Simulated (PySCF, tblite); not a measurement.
# C6H12BP: geometry, infrared bands and NMR shifts

What infrared bands and NMR shifts should C6H12BP (`C=C[B@-](C)([PH3+])C#CC`) show?

Programs: tblite 0.8.0 and PySCF 2.14.0, with density-fitted response routines of our own. Each step states its level of theory. These are calculated values for one molecule in the gas phase, unless marked as measured. Atoms count from 0, in the outputs and in this text.

## (1) Starting geometry

20 atoms, charge 0, multiplicity 1; geometry from: force field or distance geometry start.

Bonds of the start (Å): C0–C1 1.32, C1–B2 1.56, B2–C3 1.62, B2–P4 1.89, B2–C5 1.53, C5–C6 1.22, C6–C7 1.49, C0–H8 1.07, C0–H9 1.11, C1–H10 1.10, C3–H11 1.12, C3–H12 1.11, C3–H13 1.11, P4–H14 1.41, P4–H15 1.43, P4–H16 1.42, C7–H17 1.10, C7–H18 1.12, C7–H19 1.12.

## (2) Geometry optimisation with GFN2-xTB

The job: settings as JSON, then the geometry in Å.

```
{"job": {"kind": "relax", "xc": "GFN2-xTB", "basis": "xTB"}, "charge": 0, "multiplicity": 1}
C     -1.256400     2.178500     0.357800
C     -1.517300     1.027300    -0.236000
B     -0.723200    -0.295200    -0.000300
C     -1.213300    -1.304100    -1.167200
P     -1.004500    -1.096000     1.691800
C      0.772800    -0.051400    -0.207800
C      1.972400     0.125200    -0.356300
C      3.434200     0.318500    -0.543800
H     -0.480800     2.364300     1.071500
H     -1.907200     3.045400     0.112500
H     -2.361300     1.014600    -0.936700
H     -0.483100    -2.143300    -1.255500
H     -2.222500    -1.661000    -0.891900
H     -1.223700    -0.684700    -2.092200
H     -1.723700    -0.205000     2.509500
H      0.273400    -1.363000     2.269800
H     -1.686800    -2.328800     1.525600
H      3.607100     1.347800    -0.875100
H      3.770000    -0.341800    -1.381300
H      3.968800     0.063200     0.402600
```

Command:

```console
$ OMP_NUM_THREADS=1 python probes_run.py task.json out
```

One launch serves the whole session: the jobs run in the order shown.

Standard output:

```text
step      E/eV     max force
  0    -613.73946    2.860
  1    -613.89938    5.024
  2    -614.09770    2.089
  3    -614.24461    0.874
  4    -614.36614    0.706
  5    -614.43362    0.795
  6    -614.48135    0.745
  7    -614.51630    0.546
  8    -614.54550    0.369
  9    -614.56785    0.327
 10    -614.58622    0.329
 11    -614.59813    0.267
 12    -614.60411    0.165
 13    -614.60755    0.166
 14    -614.61037    0.118
 15    -614.61298    0.115
 16    -614.61522    0.105
 17    -614.61713    0.095
 18    -614.61870    0.092
 19    -614.61998    0.104
 20    -614.62116    0.121
 21    -614.62251    0.121
 22    -614.62417    0.121
 23    -614.62612    0.115
 24    -614.62810    0.089
 25    -614.62996    0.088
 26    -614.63170    0.107
 27    -614.63332    0.106
 28    -614.63482    0.088
 29    -614.63620    0.099
 30    -614.63747    0.096
 31    -614.63893    0.102
 32    -614.64058    0.109
 33    -614.64189    0.085
 34    -614.64282    0.091
 35    -614.64370    0.083
 36    -614.64467    0.081
 37    -614.64555    0.073
 38    -614.64621    0.051
 39    -614.64668    0.060
 40    -614.64717    0.052
 41    -614.64775    0.062
 42    -614.64835    0.067
 43    -614.64892    0.072
 44    -614.64951    0.065
 45    -614.65019    0.060
 46    -614.65102    0.076
 47    -614.65193    0.065
 48    -614.65282    0.072
 49    -614.65371    0.074
 50    -614.65474    0.091
 51    -614.65617    0.106
 52    -614.65846    0.105
 53    -614.66058    0.098
 54    -614.66303    0.117
 55    -614.66598    0.171
 56    -614.66972    0.205
 57    -614.66056    0.458
 58    -614.67442    0.116
 59    -614.67685    0.100
 60    -614.67721    0.332
 61    -614.68366    0.092
 62    -614.68559    0.105
 63    -614.68765    0.206
 64    -614.69010    0.084
 65    -614.69130    0.058
 66    -614.69266    0.066
 67    -614.69319    0.064
 68    -614.69490    0.091
 69    -614.69696    0.113
 70    -614.70041    0.122
 71    -614.70383    0.121
 72    -614.70765    0.141
 73    -614.71076    0.168
 74    -614.71112    0.225
 75    -614.71512    0.108
 76    -614.71656    0.091
 77    -614.71856    0.101
 78    -614.72012    0.096
 79    -614.72211    0.089
 80    -614.72359    0.077
 81    -614.72463    0.088
 82    -614.72548    0.083
 83    -614.72649    0.109
 84    -614.72794    0.105
 85    -614.72965    0.086
 86    -614.73096    0.058
 87    -614.73168    0.053
 88    -614.73206    0.047
 89    -614.73235    0.031
 90    -614.73265    0.026
 91    -614.73282    0.024
 92    -614.73291    0.030
 93    -614.73301    0.022
 94    -614.73315    0.025
 95    -614.73337    0.030
 96    -614.73361    0.031
 97    -614.73379    0.025
 98    -614.73392    0.025
 99    -614.73403    0.030
100    -614.73416    0.028
101    -614.73434    0.032
102    -614.73454    0.034
103    -614.73474    0.036
104    -614.73493    0.038
105    -614.73508    0.053
106    -614.73515    0.117
107    -614.73532    0.035
108    -614.73547    0.058
109    -614.73562    0.067
110    -614.73575    0.044
111    -614.73590    0.031
112    -614.73608    0.051
113    -614.73626    0.059
114    -614.73638    0.044
115    -614.73645    0.015
116    -614.73649    0.027
117    -614.73655    0.033
118    -614.73660    0.027
119    -614.73666    0.016
120    -614.73672    0.020
121    -614.73677    0.023
122    -614.73682    0.017
123    -614.73686    0.014
124    -614.73689    0.011
125    -614.73692    0.015
126    -614.73694    0.014
127    -614.73696    0.012
128    -614.73699    0.016
129    -614.73703    0.020
130    -614.73709    0.021
131    -614.73715    0.017
132    -614.73721    0.016
133    -614.73728    0.021
134    -614.73736    0.030
135    -614.73746    0.034
136    -614.73757    0.028
137    -614.73765    0.020
138    -614.73773    0.016
139    -614.73780    0.018
140    -614.73787    0.019
141    -614.73791    0.011
142    -614.73794    0.008
```

Relaxation path: (not every step is listed)

```
step  energy from step 0 (eV)  largest force (eV/Å)
   0                   0.0000                2.8598
   1                  -0.1599                5.0241
   2                  -0.3582                2.0887
   3                  -0.5051                0.8739
   4                  -0.6267                0.7063
   5                  -0.6942                0.7950
   6                  -0.7419                0.7448
   7                  -0.7768                0.5463
   8                  -0.8060                0.3691
  20                  -0.8817                0.1213
  32                  -0.9011                0.1088
  44                  -0.9100                0.0652
  56                  -0.9303                0.2055
  68                  -0.9554                0.0913
  80                  -0.9841                0.0768
  92                  -0.9934                0.0300
 104                  -0.9955                0.0377
 116                  -0.9970                0.0275
 128                  -0.9975                0.0159
 137                  -0.9982                0.0196
 138                  -0.9983                0.0163
 139                  -0.9983                0.0185
 140                  -0.9984                0.0188
 141                  -0.9985                0.0111
 142                  -0.9985                0.0082
```

Distances of close pairs at the start and the end, largest changes first:

```
  bond  before (Å)  after (Å)  change (Å)
 B2–P4       1.893      2.000      +0.107
P4–H15       1.428      1.382      -0.046
 C1–B2       1.560      1.605      +0.045
 C6–C7       1.486      1.450      -0.036
 C0–H9       1.111      1.080      -0.031
P4–H14       1.407      1.379      -0.028
C7–H18       1.118      1.090      -0.028
P4–H16       1.419      1.392      -0.027
```

The final coordinates are the input of the step that follows.

## (3) Harmonic vibrations with GFN2-xTB

The job: settings as JSON, then the geometry in Å.

```
{"job": {"kind": "ir", "xc": "GFN2-xTB", "basis": "xTB"}, "charge": 0, "multiplicity": 1}
C     -1.464298     2.100916     0.479634
C     -1.578040     1.099716    -0.379651
B     -0.733793    -0.264516    -0.318990
C     -1.257290    -1.450483    -1.297499
P     -0.873937    -0.941303     1.557377
C      0.806181    -0.045638    -0.323986
C      1.993702     0.155187    -0.373912
C      3.421923     0.397235    -0.446063
H     -0.769953     2.052937     1.309324
H     -2.026678     3.019810     0.401071
H     -2.281203     1.220796    -1.197307
H     -0.700735    -2.378897    -1.164815
H     -2.312904    -1.674753    -1.142318
H     -1.144157    -1.161759    -2.340446
H     -0.338644    -0.119579     2.527027
H     -0.109693    -2.057110     1.842578
H     -2.012904    -1.323725     2.260644
H      3.612065     1.440524    -0.699964
H      3.872695    -0.237662    -1.209450
H      3.892513     0.178983     0.513708
```

Standard output:

```text
mode    cm-1     km/mol
  1     -63.3      1.00
  2     -30.2      0.00
  3      56.4     10.68
  4      75.2      0.34
  5     119.6      8.96
  6     144.1     12.25
  7     168.6      0.57
  8     174.3      2.17
  9     192.0      3.30
 10     239.7      6.90
 11     266.9      0.74
 12     309.4      9.71
 13     332.3     12.37
 14     356.1     11.61
 15     380.0      2.21
 16     457.1      4.98
 17     488.3      6.02
 18     538.2      1.86
 19     642.3     58.23
 20     801.1      1.30
 21     892.8     91.04
 22     905.3     59.58
 23     948.6     48.08
 24     999.3     36.73
 25    1019.5      2.39
 26    1025.9     12.38
 27    1037.1     92.32
 28    1040.3     21.87
 29    1052.4     39.66
 30    1098.0     31.46
 31    1107.8     34.18
 32    1161.7      8.68
 33    1288.1      3.26
 34    1388.7      0.19
 35    1396.1      3.53
 36    1424.0      0.53
 37    1463.1      3.13
 38    1465.1      4.02
 39    1512.2      0.41
 40    1520.4      0.94
 41    1675.7      1.80
 42    2285.6    321.21
 43    2330.4     41.75
 44    2379.3    141.13
 45    2405.5    148.98
 46    2985.8     32.60
 47    2991.4     16.80
 48    2991.9     70.68
 49    2999.8     65.82
 50    3000.7     35.24
 51    3018.5     38.39
 52    3033.0     10.73
 53    3035.1    114.29
 54    3067.2    109.18
```

The strongest bands and the atoms that carry them (share of the mass-weighted mode):

```
cm⁻¹  km/mol                                   atoms
 893    91.0              H13 33 %, C3 16 %, B2 10 %
1037    92.3            H14 18 %, H16 14 %, H15 13 %
2286   321.2                                H16 93 %
2379   141.1                                H15 90 %
2406   149.0                                H14 91 %
2992    70.7  H11 26 %, H18 24 %, H17 24 %, H12 17 %
3035   114.3                       H8 74 %, H13 12 %
3067   109.2                                 H9 86 %
```

## (4) Nuclear shieldings: PBE0/pcSseg-1

The job, as its differences from that of step 3:

```diff
@@ -1,2 +1,2 @@
-{"job": {"kind": "ir", "xc": "GFN2-xTB", "basis": "xTB"}, "charge": 0, "multiplicity": 1}
+{"job": {"kind": "nmr", "xc": "PBE0", "basis": "pcSseg-1"}, "charge": 0, "multiplicity": 1}
 C     -1.464298     2.100916     0.479634
```

With the program's defaults for keys left out, this is: GIAO PBE0/pcSseg-1 NMR shielding, non-relativistic, gas phase.

Standard output:

```text
coarse grid: 16672 points
cycle   1  E = -601.3152459319  dE =  8.333e-01  |g| = 6.032e-01  |ddm| = 4.185e+00
cycle   2  E = -601.2393156674  dE =  7.593e-02  |g| = 7.933e-01  |ddm| = 2.343e+00
cycle   3  E = -601.4133714415  dE = -1.741e-01  |g| = 2.206e-01  |ddm| = 1.475e+00
cycle   4  E = -601.4252362859  dE = -1.186e-02  |g| = 4.478e-02  |ddm| = 2.019e-01
cycle   5  E = -601.4256814672  dE = -4.452e-04  |g| = 1.574e-02  |ddm| = 5.166e-02
cycle   6  E = -601.4257371793  dE = -5.571e-05  |g| = 5.252e-03  |ddm| = 1.847e-02
cycle   7  E = -601.4257439142  dE = -6.735e-06  |g| = 1.154e-03  |ddm| = 5.859e-03
final grid: 154848 points
cycle   8  E = -601.4733461592  dE = -4.645e-05  |g| = 8.433e-03  |ddm| = 5.222e-02
cycle   9  E = -601.4733422459  dE =  3.913e-06  |g| = 9.283e-03  |ddm| = 2.289e-02
cycle  10  E = -601.4733654289  dE = -2.318e-05  |g| = 1.050e-03  |ddm| = 1.270e-02
cycle  11  E = -601.4733656726  dE = -2.437e-07  |g| = 4.014e-04  |ddm| = 1.286e-03
cycle  12  E = -601.4733657109  dE = -3.825e-08  |g| = 9.800e-05  |ddm| = 4.096e-04
cycle  13  E = -601.4733657132  dE = -2.367e-09  |g| = 2.055e-05  |ddm| = 1.423e-04
cycle  14  E = -601.4733657134  dE = -1.133e-10  |g| = 4.463e-06  |ddm| = 3.988e-05
converged SCF energy = -601.4733657134

GIAO shielding tensors (ppm)
atom      isotropic    diamagn.    paramagn.     s11        s22        s33       span
  0 C       54.049     255.353    -201.304    -68.963     70.300    160.812    229.775
  1 C       31.831     257.136    -225.305    -95.735     25.416    165.812    261.547
  2 B      125.874     180.268     -54.393    114.143    129.107    134.373     20.230
  3 C      180.498     247.813     -67.315    171.912    182.249    187.332     15.421
  4 P      497.116     968.202    -471.087    464.707    479.642    546.998     82.291
  5 C       88.203     263.277    -175.074    -15.777      5.861    274.525    290.303
  6 C       80.060     276.745    -196.685     -5.016     11.396    233.799    238.816
  7 C      180.514     252.759     -72.244    172.579    173.489    195.475     22.896
  8 H       26.003      34.074      -8.072     22.034     25.185     30.788      8.754
  9 H       25.709      29.278      -3.569     22.808     24.904     29.413      6.605
 10 H       25.136      31.730      -6.593     22.213     24.775     28.421      6.209
 11 H       31.654      30.623       1.031     27.635     30.123     37.206      9.571
 12 H       31.690      30.515       1.175     27.823     29.170     38.078     10.255
 13 H       31.161      30.482       0.679     27.519     28.065     37.900     10.381
 14 H       28.308      31.609      -3.302     24.877     25.718     34.329      9.452
 15 H       28.454      30.905      -2.451     24.819     25.582     34.961     10.142
 16 H       28.196      29.392      -1.196     23.703     24.269     36.614     12.911
 17 H       29.631      29.305       0.326     24.367     28.078     36.449     12.082
 18 H       29.655      28.311       1.344     24.341     28.045     36.579     12.239
 19 H       29.769      29.732       0.037     24.615     28.456     36.235     11.620
```

Wall time 42 s (1 thread of Arm Neoverse V2, shared host); peak memory 0.92 GiB.

The references, computed at this level on geometries of the same kind, shield at (ppm): 1H TMS 31.72, 13C TMS 186.9, 31P H3PO4 318.4, 11B BF3·OEt2 100.1. Their shielding less the atom's gives the shift. The references are single molecules in the gas phase, so shifts against H2O, NH3, PH3, H3PO4 or CFCl3 are not on the usual liquid scales and can be off by tens of ppm. Atoms listed in one row are averaged.

```
        atoms                              environment  σ (ppm)  δ (ppm)  δ scaled to CDCl3
           C1                                alkene CH     31.8    155.1              149.5
           C0                     terminal =CH2 carbon     54.0    132.9              127.8
           C6                            alkyne carbon     80.1    106.9              102.4
           C5                            alkyne carbon     88.2     98.7               94.4
           C3                methyl carbon bonded to B    180.5      6.4                4.4
           C7                propargylic methyl carbon    180.5      6.4                4.3
          H10                 hydrogen on an alkene CH    25.14     6.58               6.31
           H9       hydrogen on a terminal =CH2 carbon    25.71     6.01               5.77
           H8       hydrogen on a terminal =CH2 carbon    26.00     5.71               5.49
H14, H15, H16     hydrogen on a phosphorus bonded to B    28.32     3.40                  –
H17, H18, H19  hydrogen on a propargylic methyl carbon    29.69     2.03               2.02
H11, H12, H13  hydrogen on a methyl carbon bonded to B    31.50     0.21               0.31
           B2                   boron bonded to 3 C, P    125.9    -25.8                  –
           P4              phosphorus bonded to B, 3 H    497.1   -178.7                  –
```

The scaled column applies a straight-line fit of computed shieldings to shifts measured in CDCl3 (root-mean-square error 0.16 ppm for H, 1.9 ppm for C).

Charges from the same density, by scheme (e):

```
atoms  Mulliken    IAO  Hirshfeld  ESP fit
   C0     -0.17  -0.31      -0.12    -0.40
   C1     -0.34  -0.23      -0.11    -0.36
   B2      0.21  -0.10       0.03     0.78
   C3     -0.42  -0.54      -0.20    -0.73
   P4      0.11   0.54       0.31     0.05
   C5     -0.13  -0.17      -0.15    -0.68
   C6     -0.40  -0.06      -0.06     0.29
   C7     -0.17  -0.43      -0.10    -0.55
```

Mayer bond orders: C0–C1 1.98, C1–B2 0.91, B2–C3 1.04, B2–P4 0.67, B2–C5 0.86, C5–C6 2.71, C6–C7 1.19.

Orbitals, density, ELF and potential are computed afterwards from the orbital file.

Frontier orbitals at PBE0/pcSseg-1, with the share of their density that lies nearest to each atom:

```
orbital  energy (eV)                                        lies on
   HOMO        -6.63  C5, C6 about 30 % each; C0, C1 about 9 % each
   LUMO        -0.09                     H16 19 %; P4 15 %; B2 11 %
```

ELF in a plane through or near 8 of the atoms.

Ten even steps from '0' (0.00) to '9' (1.00):
```
0000000000000000000000000000
0000000000000000000000000000
0000000000000000000000000000
0000000000000000388500000000
0000000000000012699800000000
0000000000000156388500000000
0000177300000056436420000000
0001899801320015898530000000
0001699835775226656420000000
0000263383674846974100000000
0001697582541918131000000000
0005999646876745851100000000
0003999303542048779981000000
0000152000100078679993000000
0000000000000599946960000000
0000000000000599910000000000
0000000000000024200000000000
0000000000000000000000000000
0000000000000000000000000000
0000000000000000000000000000
```
The map spans 13.1 Å across and 11.3 Å up, centred on the molecule. Atoms in the plane (x, y in Å): C0 (1.3, 2.2), B2 (0.7, -0.3), C5 (-0.8, -0.2), C6 (-2.0, -0.1), C7 (-3.5, 0.1), H11 (0.8, -2.6), H17 (-3.8, 1.0), H18 (-3.9, -0.8).

On the surface of density 0.002 e/bohr³ the electrostatic potential runs from -1.50 V near C5 to 1.32 V near H16.

## (5) Results

| quantity | value |
| --- | --- |
| strongest single infrared mode (GFN2-xTB) | 2286 cm⁻¹, 321 km/mol |
| zero-point energy (GFN2-xTB) | 96.8 kcal/mol |
| 13C shifts against TMS (PBE0/pcSseg-1) | 155.1, 132.9, 106.9, 98.7, 6.4, 6.4 ppm |
| 1H shifts against TMS (PBE0/pcSseg-1, means over atoms taken as alike) | 6.58, 6.01, 5.71, 3.40, 2.03, 0.21 ppm |
| 11B shifts against BF3·OEt2 (PBE0/pcSseg-1) | -25.8 ppm |
| 31P shifts against H3PO4 (PBE0/pcSseg-1) | -178.7 ppm |
| surface potential, least and greatest | -1.50 V and 1.32 V |

Relaxing lowered the energy by 0.998 eV in 142 steps; the close pair that moved most is B2–P4, from 1.893 to 2.000 Å. The lowest mode is imaginary (63i cm⁻¹), so the xTB geometry is not a minimum. The strongest single mode, at 2286 cm⁻¹, moves mainly H16. Unscaled tight-binding wavenumbers are off by several per cent, some by more. Its intensities can rank the bands wrongly. C1 (alkene CH) lies farthest downfield among carbon, at 155.1 ppm; as expected for a trigonal carbon in a double bond. The most deshielded hydrogen is H10 (hydrogen on an alkene CH), at 6.58 ppm: a vinylic proton, deshielded by the sp2 carbon and the C=C anisotropy. At PBE0/pcSseg-1: Shielding is most anisotropic at C5 (span 290 ppm, paramagnetic term -175 ppm).
